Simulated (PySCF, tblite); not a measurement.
# C₆H₁₂FGaS: geometry, infrared bands and NMR shifts

Aim: predict the infrared bands and NMR shifts of C₆H₁₂FGaS (`F[C@@H]1[GaH2-][S@@+]2CCC[C@@H]1C2`).

Programs: tblite 0.8.0 and PySCF 2.14.0, with density-fitted response routines of our own. Each step states its level of theory. These are calculated values for one molecule in the gas phase, unless marked as measured. Atoms are numbered from 0 throughout.

**1. The molecule as given**

21 atoms, charge 0, multiplicity 1; geometry from: force field or distance geometry start.

Bonds of the start (Å): F0–C1 1.37, C1–Ga2 2.00, Ga2–S3 2.20, S3–C4 1.79, C4–C5 1.54, C5–C6 1.54, C6–C7 1.55, C7–C8 1.53, C7–C1 1.55, C8–S3 1.77, C1–H9 1.12, Ga2–H10 1.60, Ga2–H11 1.62, C4–H12 1.11, C4–H13 1.12, C5–H14 1.11, C5–H15 1.11, C6–H16 1.11, C6–H17 1.11, C7–H18 1.11, C8–H19 1.11, C8–H20 1.10.

**2. Optimising the geometry with GFN2-xTB**

The job: settings as JSON, then the geometry in Å.

```
{"job": {"kind": "relax", "xc": "GFN2-xTB", "basis": "xTB"}, "charge": 0, "multiplicity": 1}
F     -2.898300    -0.752200    -0.271400
C     -1.620000    -0.707800     0.213400
Ga    -1.412900     0.925100     1.347700
S      0.126000     1.778600     0.032500
C      1.675700     0.977000     0.446200
C      1.506300    -0.546200     0.576900
C      0.783500    -1.205800    -0.614500
C     -0.598300    -0.593700    -0.943900
C     -0.440200     0.867600    -1.373800
H     -1.439500    -1.627100     0.832800
H     -0.848600     0.591700     2.807900
H     -2.762000     1.823000     1.323300
H      2.061300     1.400600     1.399500
H      2.410600     1.199300    -0.371500
H      0.974700    -0.773800     1.525600
H      2.518800    -0.998500     0.683000
H      0.657300    -2.287500    -0.385400
H      1.434000    -1.147900    -1.509000
H     -1.010400    -1.163800    -1.808200
H     -1.412600     1.286700    -1.712300
H      0.285600     0.971600    -2.199200
```

Launch:

```bash
$ OMP_NUM_THREADS=1 python probes_run.py task.json out
```

One launch serves the whole session: the jobs run in the order shown.

What it wrote:

```text
step      E/eV     max force
  0    -765.37128    2.963
  1    -765.70625    1.944
  2    -765.89031    0.762
  3    -765.93146    0.481
  4    -765.96210    0.400
  5    -765.98783    0.359
  6    -766.00808    0.377
  7    -766.02568    0.319
  8    -766.04034    0.224
  9    -766.04993    0.246
 10    -766.05760    0.243
 11    -766.06643    0.190
 12    -766.07556    0.229
 13    -766.08323    0.301
 14    -766.08940    0.274
 15    -766.09493    0.163
 16    -766.10019    0.156
 17    -766.10468    0.163
 18    -766.10815    0.170
 19    -766.11113    0.140
 20    -766.11407    0.123
 21    -766.11704    0.131
 22    -766.11977    0.145
 23    -766.12203    0.115
 24    -766.12399    0.091
 25    -766.12577    0.090
 26    -766.12711    0.095
 27    -766.12798    0.069
 28    -766.12862    0.063
 29    -766.12920    0.063
 30    -766.12979    0.062
 31    -766.13034    0.062
 32    -766.13079    0.046
 33    -766.13114    0.041
 34    -766.13146    0.044
 35    -766.13177    0.042
 36    -766.13209    0.051
 37    -766.13240    0.045
 38    -766.13266    0.037
 39    -766.13292    0.049
 40    -766.13316    0.045
 41    -766.13339    0.040
 42    -766.13361    0.039
 43    -766.13383    0.030
 44    -766.13404    0.031
 45    -766.13421    0.026
 46    -766.13434    0.027
 47    -766.13447    0.023
 48    -766.13465    0.035
 49    -766.13490    0.042
 50    -766.13518    0.039
 51    -766.13539    0.037
 52    -766.13553    0.037
 53    -766.13564    0.033
 54    -766.13576    0.029
 55    -766.13590    0.025
 56    -766.13603    0.023
 57    -766.13614    0.030
 58    -766.13624    0.024
 59    -766.13631    0.019
 60    -766.13635    0.013
 61    -766.13638    0.014
 62    -766.13641    0.016
 63    -766.13644    0.014
 64    -766.13647    0.012
 65    -766.13650    0.009
```

Along the way: (not every step is listed)

| step | energy from step 0 (eV) | largest force (eV/Å) |
| --- | --- | --- |
| 0 | 0.0000 | 2.9625 |
| 1 | -0.3350 | 1.9438 |
| 2 | -0.5190 | 0.7624 |
| 3 | -0.5602 | 0.4807 |
| 4 | -0.5908 | 0.4000 |
| 5 | -0.6166 | 0.3590 |
| 6 | -0.6368 | 0.3769 |
| 7 | -0.6544 | 0.3190 |
| 8 | -0.6691 | 0.2239 |
| 13 | -0.7120 | 0.3008 |
| 18 | -0.7369 | 0.1698 |
| 23 | -0.7508 | 0.1150 |
| 28 | -0.7573 | 0.0633 |
| 33 | -0.7599 | 0.0410 |
| 38 | -0.7614 | 0.0372 |
| 43 | -0.7626 | 0.0305 |
| 48 | -0.7634 | 0.0351 |
| 53 | -0.7644 | 0.0333 |
| 58 | -0.7650 | 0.0238 |
| 60 | -0.7651 | 0.0126 |
| 61 | -0.7651 | 0.0144 |
| 62 | -0.7651 | 0.0160 |
| 63 | -0.7652 | 0.0141 |
| 64 | -0.7652 | 0.0122 |
| 65 | -0.7652 | 0.0091 |

Close pairs (by a distance rule), those that changed most:

| bond | before (Å) | after (Å) | change (Å) |
| --- | --- | --- | --- |
| Ga2–S3 | 2.197 | 2.497 | +0.300 |
| Ga2–H11 | 1.621 | 1.543 | -0.078 |
| F0–C1 | 1.368 | 1.435 | +0.067 |
| S3–C8 | 1.769 | 1.819 | +0.051 |
| C1–Ga2 | 1.999 | 2.046 | +0.047 |
| Ga2–H10 | 1.601 | 1.566 | -0.035 |
| S3–C4 | 1.793 | 1.827 | +0.033 |
| C4–H13 | 1.122 | 1.091 | -0.030 |

The end geometry stands in the next job.

**3. Vibrational analysis with GFN2-xTB**

The job: settings as JSON, then the geometry in Å.

```
{"job": {"kind": "ir", "xc": "GFN2-xTB", "basis": "xTB"}, "charge": 0, "multiplicity": 1}
F     -2.834120    -0.448798    -0.310153
C     -1.537100    -0.786919     0.201932
Ga    -1.494700     0.771028     1.527626
S      0.147788     1.874783     0.004231
C      1.689766     0.965855     0.368502
C      1.446013    -0.510265     0.628382
C      0.822020    -1.213284    -0.575856
C     -0.547305    -0.640095    -0.953328
C     -0.442393     0.826877    -1.360753
H     -1.620688    -1.844865     0.479130
H     -0.703636     0.717037     2.877998
H     -2.698980     1.730395     1.432708
H      2.119195     1.457305     1.241319
H      2.347787     1.115919    -0.489226
H      0.799631    -0.626276     1.507950
H      2.407347    -0.977749     0.857199
H      0.711487    -2.275682    -0.348922
H      1.493473    -1.122258    -1.434531
H     -0.926397    -1.183791    -1.830266
H     -1.427321     1.218780    -1.624280
H      0.239213     0.968945    -2.200134
```

What it wrote:

```text
mode    cm-1     km/mol
  1      77.3      0.88
  2     125.8      2.33
  3     162.7      7.78
  4     190.9     11.86
  5     212.9      8.83
  6     249.7     11.91
  7     277.6      1.68
  8     329.1      7.17
  9     377.6      1.64
 10     388.3      2.07
 11     419.4     63.98
 12     447.5     37.08
 13     453.7     28.50
 14     524.8    318.12
 15     550.7     39.22
 16     635.8     22.09
 17     668.7      3.30
 18     717.3     39.84
 19     723.1    276.96
 20     833.7      5.72
 21     855.2      2.26
 22     868.3      8.09
 23     889.2     49.93
 24     930.6      4.84
 25     949.7     12.28
 26    1003.6      2.12
 27    1036.4      1.68
 28    1068.1      0.32
 29    1090.5      4.17
 30    1103.5      4.01
 31    1150.9      0.53
 32    1156.2      0.76
 33    1186.9      7.04
 34    1215.5      8.72
 35    1237.7      3.59
 36    1254.7      2.53
 37    1261.6      7.07
 38    1285.8      2.49
 39    1311.2      3.80
 40    1332.0      0.39
 41    1349.5      0.19
 42    1430.8      2.13
 43    1434.7      6.30
 44    1455.4      9.11
 45    1483.8      3.94
 46    1634.2    325.83
 47    1761.0    368.70
 48    2884.9     31.97
 49    2890.0     50.33
 50    2909.0     18.90
 51    2959.7     31.70
 52    2967.4     16.63
 53    2971.3      1.51
 54    2973.6     27.87
 55    2980.2     22.49
 56    2986.6     36.18
 57    2998.0      6.37
```

The strongest bands and the atoms that carry them (share of the mass-weighted mode):

| cm⁻¹ | km/mol | atoms |
| --- | --- | --- |
| 419 | 64.0 | H11 31 %, H10 27 % |
| 525 | 318.1 | H11 52 %, H10 41 % |
| 717 | 39.8 | C8 40 %, S3 18 % |
| 723 | 277.0 | H10 47 %, H11 41 % |
| 889 | 49.9 | C1 53 %, F0 32 % |
| 1634 | 325.8 | H10 96 % |
| 1761 | 368.7 | H11 96 % |
| 2890 | 50.3 | H9 48 %, H18 45 % |

**4. Nuclear shieldings: PBE0/pcSseg-1**

Same as in step 3 but for these lines:

```diff
@@ -1,2 +1,2 @@
-{"job": {"kind": "ir", "xc": "GFN2-xTB", "basis": "xTB"}, "charge": 0, "multiplicity": 1}
+{"job": {"kind": "nmr", "xc": "PBE0", "basis": "pcSseg-1"}, "charge": 0, "multiplicity": 1}
 F     -2.834120    -0.448798    -0.310153
```

With the program's defaults for keys left out, this is: GIAO PBE0/pcSseg-1 NMR shielding, non-relativistic, gas phase.

What it wrote:

```text
coarse grid: 79776 points
cycle   1  E = -2657.6120865254  dE =  5.072e-01  |g| = 1.036e+00  |ddm| = 4.274e+00
cycle   2  E = -2657.5518064488  dE =  6.028e-02  |g| = 1.243e+00  |ddm| = 1.354e+00
cycle   3  E = -2657.7120757808  dE = -1.603e-01  |g| = 1.313e-01  |ddm| = 8.633e-01
cycle   4  E = -2657.7142183200  dE = -2.143e-03  |g| = 6.402e-02  |ddm| = 1.338e-01
cycle   5  E = -2657.7148074315  dE = -5.891e-04  |g| = 9.461e-03  |ddm| = 5.234e-02
cycle   6  E = -2657.7148265069  dE = -1.908e-05  |g| = 2.640e-03  |ddm| = 1.423e-02
cycle   7  E = -2657.7148282779  dE = -1.771e-06  |g| = 7.752e-04  |ddm| = 3.731e-03
final grid: 168352 points
cycle   8  E = -2657.7146470775  dE = -1.780e-07  |g| = 1.017e-03  |ddm| = 4.030e-03
cycle   9  E = -2657.7146468369  dE =  2.406e-07  |g| = 1.414e-03  |ddm| = 2.224e-03
cycle  10  E = -2657.7146473315  dE = -4.946e-07  |g| = 9.048e-05  |ddm| = 1.363e-03
cycle  11  E = -2657.7146473331  dE = -1.667e-09  |g| = 2.733e-05  |ddm| = 1.156e-04
cycle  12  E = -2657.7146473333  dE = -1.264e-10  |g| = 6.857e-06  |ddm| = 2.526e-05
converged SCF energy = -2657.7146473333

GIAO shielding tensors (ppm)
atom      isotropic    diamagn.    paramagn.     s11        s22        s33       span
  0 F      397.333     476.718     -79.385    335.794    416.141    440.064    104.270
  1 C       81.688     247.829    -166.141     34.607     63.579    146.879    112.272
  2 Ga    1468.309    2636.013   -1167.703   1433.105   1484.790   1487.033     53.927
  3 S      567.823    1055.763    -487.940    472.055    529.034    702.381    230.327
  4 C      150.494     250.129     -99.636    142.181    147.959    161.340     19.158
  5 C      164.054     247.672     -83.618    158.315    164.287    169.561     11.246
  6 C      156.699     246.482     -89.783    149.703    156.085    164.308     14.605
  7 C      143.450     245.693    -102.243    127.782    137.960    164.608     36.827
  8 C      145.533     251.454    -105.921    120.536    153.411    162.653     42.117
  9 H       26.243      30.528      -4.285     22.705     27.659     28.364      5.658
 10 H       26.778      27.868      -1.090     20.350     22.585     37.398     17.048
 11 H       27.251      28.593      -1.342     21.202     21.768     38.783     17.581
 12 H       29.233      29.371      -0.138     24.105     26.277     37.317     13.212
 13 H       29.184      29.894      -0.710     23.773     27.036     36.744     12.971
 14 H       29.188      29.177       0.011     24.275     31.039     32.251      7.975
 15 H       30.354      29.022       1.332     24.637     27.494     38.931     14.294
 16 H       30.036      30.257      -0.221     25.328     27.513     37.266     11.939
 17 H       30.372      30.788      -0.416     26.372     27.723     37.021     10.650
 18 H       29.064      30.688      -1.624     25.437     25.720     36.035     10.597
 19 H       28.627      30.423      -1.796     24.159     25.926     35.797     11.638
 20 H       28.793      30.834      -2.041     22.950     26.955     36.474     13.524
```

Run time: 3.2 min. Hardware: 1 thread of Intel Xeon at 2.50GHz, shared host; peak memory 1.1 GiB.

Shifts follow as δ = σ(reference) − σ, with reference shieldings (ppm) from runs at the same level and on the same kind of geometry: ¹H TMS 31.72, ¹³C TMS 186.9, ¹⁹F CFCl3 170.9, ³³S CS2 504. The references are single molecules in the gas phase, so shifts against H2O, NH3, PH3, H3PO4 or CFCl3 are not on the usual liquid scales and can be off by tens of ppm.

| atoms | environment | σ (ppm) | δ (ppm) |
| --- | --- | --- | --- |
| C1 | sp3 CH bonded to F and Ga | 81.7 | 105.2 |
| C7 | sp3 CH in a ring | 143.5 | 43.5 |
| C8 | sp3 CH2 bonded to S | 145.5 | 41.4 |
| C4 | sp3 CH2 bonded to S | 150.5 | 36.4 |
| C6 | sp3 CH2 in a ring | 156.7 | 30.2 |
| C5 | sp3 CH2 in a ring | 164.1 | 22.9 |
| H9 | hydrogen on an sp3 CH bonded to F and Ga | 26.24 | 5.47 |
| H10 | hydrogen on a Ga bonded to C, S, in a 5-membered ring | 26.78 | 4.94 |
| H11 | hydrogen on a Ga bonded to C, S, in a 5-membered ring | 27.25 | 4.47 |
| H19 | hydrogen on an sp3 CH2 bonded to S | 28.63 | 3.09 |
| H20 | hydrogen on an sp3 CH2 bonded to S | 28.79 | 2.92 |
| H18 | hydrogen on an sp3 CH in a ring | 29.06 | 2.65 |
| H13 | hydrogen on an sp3 CH2 bonded to S | 29.18 | 2.53 |
| H14 | hydrogen on an sp3 CH2 in a ring | 29.19 | 2.53 |
| H12 | hydrogen on an sp3 CH2 bonded to S | 29.23 | 2.48 |
| H16 | hydrogen on an sp3 CH2 in a ring | 30.04 | 1.68 |
| H15 | hydrogen on an sp3 CH2 in a ring | 30.35 | 1.36 |
| H17 | hydrogen on an sp3 CH2 in a ring | 30.37 | 1.34 |
| F0 | fluorine on an sp3 carbon | 397.3 | -226.4 |
| Ga2 | Ga bonded to C, S, 2 H, in a 5-membered ring | 1468 | – |
| S3 | sulfur bonded to 2 C, Ga, in a 5-membered ring | 568 | -64 |

Charges from the same density, by scheme (e):

| atoms | Mulliken | IAO | Hirshfeld | ESP fit |
| --- | --- | --- | --- | --- |
| F0 | -0.36 | -0.35 | -0.14 | -0.30 |
| C1 | -0.07 | -0.12 | -0.06 | 0.03 |
| Ga2 | 0.42 | 0.29 | 0.24 | 0.46 |
| S3 | -0.04 | 0.28 | 0.14 | -0.05 |
| C4 | -0.27 | -0.34 | -0.06 | -0.29 |
| C5 | -0.26 | -0.25 | -0.07 | 0.28 |
| C6 | -0.15 | -0.26 | -0.07 | -0.39 |
| C7 | -0.30 | -0.12 | -0.04 | 0.24 |
| C8 | -0.25 | -0.35 | -0.07 | -0.46 |

Mayer bond orders: F0–C1 0.75, C1–Ga2 0.70, Ga2–S3 0.36, S3–C4 0.95, C4–C5 1.02, C5–C6 1.03, C6–C7 1.01, C7–C8 0.99, C7–C1 0.98, C8–S3 0.95.

Ring of atoms C1, Ga2, S3, C7, C8: NICS(0) -4.2, NICS(1) -3.6, NICS(1)zz -6.6 ppm (means of both faces).

The two faces differ (NICS(1)zz -11.6 and -1.6 ppm).

Ring of atoms S3, C4, C5, C6, C7, C8: NICS(0) -3.7, NICS(1) -3.1, NICS(1)zz 0.0 ppm (means of both faces; NICS(1) differs between them: -4.1 and -2.0).

**5. Outcome**

```
                                 quantity                                                                       value
strongest single infrared mode (GFN2-xTB)                                                       1761 cm⁻¹, 369 km/mol
             zero-point energy (GFN2-xTB)                                                              101.0 kcal/mol
   ¹³C shifts against TMS (PBE0/pcSseg-1)                                     105.2, 43.5, 41.4, 36.4, 30.2, 22.9 ppm
    ¹H shifts against TMS (PBE0/pcSseg-1)  5.47, 4.94, 4.47, 3.09, 2.92, 2.65, 2.53, 2.53, 2.48, 1.68, 1.36, 1.34 ppm
 ¹⁹F shifts against CFCl3 (PBE0/pcSseg-1)                                                                  -226.4 ppm
   ³³S shifts against CS2 (PBE0/pcSseg-1)                                                                     -64 ppm
         shieldings of Ga (PBE0/pcSseg-1)                                                              Ga2 1468.3 ppm
```

**Reading.** Relaxing lowered the energy by 0.765 eV in 65 steps; the close pair that moved most is Ga2–S3, from 2.197 to 2.497 Å. No mode is imaginary among the 57: a minimum at this level. The strongest single mode, at 1761 cm⁻¹, moves mainly H11. GFN2-xTB is a fitted tight-binding method: band positions and strengths are rough. Its intensities can rank the bands wrongly. The most deshielded hydrogen is H9 (hydrogen on an sp3 CH bonded to F and Ga), at 5.47 ppm: its carbon carries F, hence the downfield position. At PBE0/pcSseg-1: The widest tensor belongs to S3: span 230 ppm, with a paramagnetic part of -488 ppm. Spin-orbit coupling is left out, which matters for shieldings and couplings at and beside the heavy atoms.
